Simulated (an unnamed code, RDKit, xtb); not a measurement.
# C2H8AlBO: which of the isomers drawn lies lowest?, part 3 of 3

A sample of isomers of C2H8AlBO is drawn. Aim: find which of them has the lowest free energy at 298.15 K, then its properties. The sample is small against all isomers, and the most stable one of this formula need not be in it.

xtb, the unnamed code and PySCF; isolated molecules.

## (9) Energies at the top level

Each finalist gets a single point at CCSD(T)/def2-SVP + MP2/def2-TZVPP - MP2/def2-SVP.

c259b, CCSD(T)/def2-SVP:

Input file input.yaml:

```yaml
crystal:
  periodic: [false, false, false]
  atoms:
    - symbol: C
      position_ang: [-0.042789, 0.595610, 1.192748]
    - symbol: C
      position_ang: [-0.103318, 0.280796, -2.232338]
    - symbol: Al
      position_ang: [0.304131, -0.436509, -0.478170]
    - symbol: B
      position_ang: [-1.375191, 0.003259, 1.593499]
    - symbol: O
      position_ang: [1.071462, -1.958283, -0.405558]
    - symbol: H
      position_ang: [-2.409924, 0.422540, 1.116000]
    - symbol: H
      position_ang: [-1.432814, -0.972911, 2.312272]
    - symbol: H
      position_ang: [0.833424, 0.374322, 1.825040]
    - symbol: H
      position_ang: [-0.040262, 1.626183, 0.797532]
    - symbol: H
      position_ang: [0.112626, -0.446951, -3.030703]
    - symbol: H
      position_ang: [0.480331, 1.193261, -2.446857]
    - symbol: H
      position_ang: [-1.166017, 0.568954, -2.312495]
    - symbol: H
      position_ang: [1.319786, -2.454390, 0.378575]
basis:
  gaussian: {orbitals: def2-SVP}
correlation: {method: ccsd_t, frozen_orbitals: {B: 1, C: 1, Al: 5, H: 0, O: 1}}
```

On the command line:

```bash
$ dft run input.yaml --threads 2 --pin off --max-ram 5220MiB --events-out events.jsonl --progress --plain --runs-dir runs
```

Output, shortened:

```text
Warning: RAYON_NUM_THREADS=2 ignored (pool sized by the plan → 2); use --threads N
Functional definition: HF
  name "HF"
[...]
1141 factors; integrals over basis functions are off by at most 1.3e-3 eV
[...]
mean field -11475.22492139 eV, -421.7067376744 hartree, gradient 6.8e-7 eV, S^2 0.000000; 0 other end points of the search recorded, 0 dependent functions left out
9 core orbitals not correlated: weight in the atoms' cores, before any rotation towards them, 1.000 or more for the frozen orbitals, at most 0.000 for the correlated occupied ones
reference -11475.22492139 eV, -421.7067376744 hartree; 14, 14 occupied and 91, 91 virtual orbitals, 1141 factors
second order -17.08593812 eV of doubles, -0.00000000 eV of singles
cycle   1  -18.02356354 eV  change   -9.4e-1 eV  update   9.6e-2
[...]
cycle  10  -18.58647761 eV  change    9.2e-7 eV  update   2.0e-5
perturbative correction -0.49901676 eV, -0.0183385277 hartree
Total energy: -11494.31041577 eV, -422.4081166560 hartree
```

It took 9.3 s on 2 threads of Intel Xeon Platinum 8259CL at 2.50GHz (Skylake/Cascade Lake), shared host; peak memory 0.59 GiB.

## (10) c259b at MP2/def2-TZVPP

Input file input.yaml:

```yaml
crystal:
  periodic: [false, false, false]
  atoms:
    - {symbol: C, position_ang: [-0.042789, 0.595610, 1.192748]}
    - {symbol: C, position_ang: [-0.103318, 0.280796, -2.232338]}
    - {symbol: Al, position_ang: [0.304131, -0.436509, -0.478170]}
    - {symbol: B, position_ang: [-1.375191, 0.003259, 1.593499]}
    - {symbol: O, position_ang: [1.071462, -1.958283, -0.405558]}
    - {symbol: H, position_ang: [-2.409924, 0.422540, 1.116000]}
    - {symbol: H, position_ang: [-1.432814, -0.972911, 2.312272]}
    - {symbol: H, position_ang: [0.833424, 0.374322, 1.825040]}
    - {symbol: H, position_ang: [-0.040262, 1.626183, 0.797532]}
    - {symbol: H, position_ang: [0.112626, -0.446951, -3.030703]}
    - {symbol: H, position_ang: [0.480331, 1.193261, -2.446857]}
    - {symbol: H, position_ang: [-1.166017, 0.568954, -2.312495]}
    - {symbol: H, position_ang: [1.319786, -2.454390, 0.378575]}
basis:
  gaussian:
    orbitals: def2-TZVPP
correlation:
  method: mp2
  frozen_orbitals: {B: 1, C: 1, Al: 5, H: 0, O: 1}
```

On the command line:

```bash
$ dft run input.yaml --threads 2 --pin off --max-ram 5220MiB --events-out events.jsonl --progress --plain --runs-dir runs
```

Output, shortened:

```text
Warning: RAYON_NUM_THREADS=2 ignored (pool sized by the plan → 2); use --threads N
Functional definition: HF
  name "HF"
[...]
1624 factors; integrals over basis functions are off by at most 1.3e-3 eV
[...]
mean field -11483.32792837 eV, -422.0045176884 hartree, gradient 2.3e-6 eV, S^2 0.000000; 0 other end points of the search recorded, 0 dependent functions left out
9 core orbitals not correlated: weight in the atoms' cores, before any rotation towards them, 1.000 or more for the frozen orbitals, at most 0.000 for the correlated occupied ones
reference -11483.32792837 eV, -422.0045176884 hartree; 14, 14 occupied and 255, 255 virtual orbitals, 1624 factors
second order -21.26048270 eV of doubles, -0.00000000 eV of singles
Total energy: -11504.58841107 eV, -422.7858260169 hartree
```

It took 7.5 s on 2 threads of Intel Xeon Platinum 8259CL at 2.50GHz (Skylake/Cascade Lake), shared host; peak memory 0.72 GiB.

## (11) c676d at CCSD(T)/def2-SVP

Input file input.yaml:

```yaml
crystal:
  periodic: [false, false, false]
  atoms:
    - {symbol: C, position_ang: [-2.302494, -2.419090, -0.703022]}
    - {symbol: C, position_ang: [-0.966674, 0.352914, -2.069014]}
    - {symbol: Al, position_ang: [-1.780160, -0.443990, -0.488234]}
    - {symbol: B, position_ang: [-1.932413, -2.883181, 0.643945]}
    - {symbol: O, position_ang: [-3.416366, -1.428050, -0.898067]}
    - {symbol: H, position_ang: [-2.535514, -2.498852, 1.623788]}
    - {symbol: H, position_ang: [-0.980046, -3.618776, 0.755265]}
    - {symbol: H, position_ang: [-2.000116, -2.775214, -1.692008]}
    - {symbol: H, position_ang: [-4.042404, -1.539360, -0.163769]}
    - {symbol: H, position_ang: [-1.941967, 0.253670, 0.923195]}
    - {symbol: H, position_ang: [-1.259078, -0.167080, -2.996333]}
    - {symbol: H, position_ang: [-1.238973, 1.416296, -2.180873]}
    - {symbol: H, position_ang: [0.135369, 0.314786, -2.011938]}
basis:
  gaussian:
    orbitals: def2-SVP
correlation:
  method: ccsd_t
  frozen_orbitals: {B: 1, C: 1, Al: 5, H: 0, O: 1}
```

On the command line:

```bash
$ dft run input.yaml --threads 2 --pin off --max-ram 5220MiB --events-out events.jsonl --progress --plain --runs-dir runs
```

Output, shortened:

```text
Warning: RAYON_NUM_THREADS=2 ignored (pool sized by the plan → 2); use --threads N
Functional definition: HF
  name "HF"
[...]
1141 factors; integrals over basis functions are off by at most 1.3e-3 eV
[...]
mean field -11473.04495588 eV, -421.6266254194 hartree, gradient 7.0e-6 eV, S^2 0.000000; 0 other end points of the search recorded, 0 dependent functions left out
9 core orbitals not correlated: weight in the atoms' cores, before any rotation towards them, 1.000 or more for the frozen orbitals, at most 0.000 for the correlated occupied ones
reference -11473.04495588 eV, -421.6266254194 hartree; 14, 14 occupied and 91, 91 virtual orbitals, 1141 factors
second order -17.21509594 eV of doubles, -0.00000000 eV of singles
cycle   1  -18.15916401 eV  change   -9.4e-1 eV  update   9.8e-2
[...]
cycle   9  -18.77750244 eV  change   -1.1e-5 eV  update   2.4e-5
perturbative correction -0.54826791 eV, -0.0201484740 hartree
Total energy: -11492.37072623 eV, -422.3368343804 hartree
```

It took 9 s on 2 threads of Intel Xeon Platinum 8259CL at 2.50GHz (Skylake/Cascade Lake), shared host; peak memory 0.58 GiB.

## (12) Putting it together

Energies in kcal/mol from c259b; G adds the thermal terms to the CCSD(T)/def2-SVP + MP2/def2-TZVPP - MP2/def2-SVP energy.

| label | SMILES | spin | r2SCAN-D4/def2-SVP, relaxed | HF/def2-SVP | MP2/def2-SVP | CCSD(T)/def2-SVP + MP2/def2-TZVPP - MP2/def2-SVP | G | share at equilibrium | T1 |
| --- | --- | --- | --- | --- | --- | --- | --- | --- | --- |
| c259b | B[CH2][Al]([CH3])[OH] | singlet | 0.0 | 0.0 | 0.0 | 0.0 | 0.0 | 100.0 % | 0.013 |
| c676d | [BH2][CH]1[OH][AlH]1[CH3] ‡ | singlet | 43.5 | 50.3 | 47.3 | 47.8 | 46.8 | < 0.1 % | 0.013 |
| c259bt | [CH3][Al]1([OH])[BH2][CH2]1 ‡ | triplet | 56.7 | 59.2 | 71.1 | 69.0 | 68.0 | < 0.1 % | 0.015 |

‡ marks the bonded skeleton alone, with all bonds drawn single: no Lewis structure was assigned that passes a check against the bond lengths.

Lowest found: c259b, `B[CH2][Al]([CH3])[OH]`, a singlet. Bond lengths: C1–Al3 1.994 Å, C2–Al3 1.938 Å, C1–B4 1.512 Å, Al3–O5 1.706 Å, B4–H6 1.214 Å, B4–H7 1.214 Å, C1–H8 1.103 Å, C1–H9 1.104 Å, C2–H10 1.102 Å, C2–H11 1.104 Å, C2–H12 1.104 Å, O5–H13 0.961 Å. Some angles: C1–Al3–C2 122.0°, C1–Al3–O5 120.3°, C2–Al3–O5 117.6°, Al3–C1–B4 99.9°, Al3–C1–H8 103.8°, Al3–C1–H9 100.5°, B4–C1–H8 118.0°, B4–C1–H9 117.6°, Al3–C2–H10 111.7°, Al3–C2–H11 111.7°.

```xyz
13

C    -0.0428    0.5956    1.1927
C    -0.1033    0.2808   -2.2323
Al    0.3041   -0.4365   -0.4782
B    -1.3752    0.0033    1.5935
O     1.0715   -1.9583   -0.4056
H    -2.4099    0.4225    1.1160
H    -1.4328   -0.9729    2.3123
H     0.8334    0.3743    1.8250
H    -0.0403    1.6262    0.7975
H     0.1126   -0.4470   -3.0307
H     0.4803    1.1933   -2.4469
H    -1.1660    0.5690   -2.3125
H     1.3198   -2.4544    0.3786
```

## (13) Outcome

What follows sums up all 3 parts.

| quantity | value |
| --- | --- |
| lowest structure found | B[CH2][Al]([CH3])[OH], singlet |
| next finalist | [BH2][CH]1[OH][AlH]1[CH3] ‡, singlet, 46.8 kcal/mol higher in G |
| share at equilibrium, among the finalists | 100.0 % |
| funnel | 16 starts, 8 minima at GFN2-xTB, 6 screening runs, 3 relaxed, 3 ranked |

**Reading.** `B[CH2][Al]([CH3])[OH]` comes out lowest. Among the finalists first place is clear (46.8 kcal/mol); structures outside the list aren't covered. r2SCAN-D4/def2-SVP, relaxed, HF/def2-SVP and MP2/def2-SVP already put its bonding pattern lowest among the structures in one piece. Lowest found is not proven lowest: the search is finite, and each finalist counts with one conformer. Only 4 drawn patterns were tried, so whole families of isomers are missing, and the result ranks this sample alone.

‡ marks the bonded skeleton alone, with all bonds drawn single: no Lewis structure was assigned that passes a check against the bond lengths.
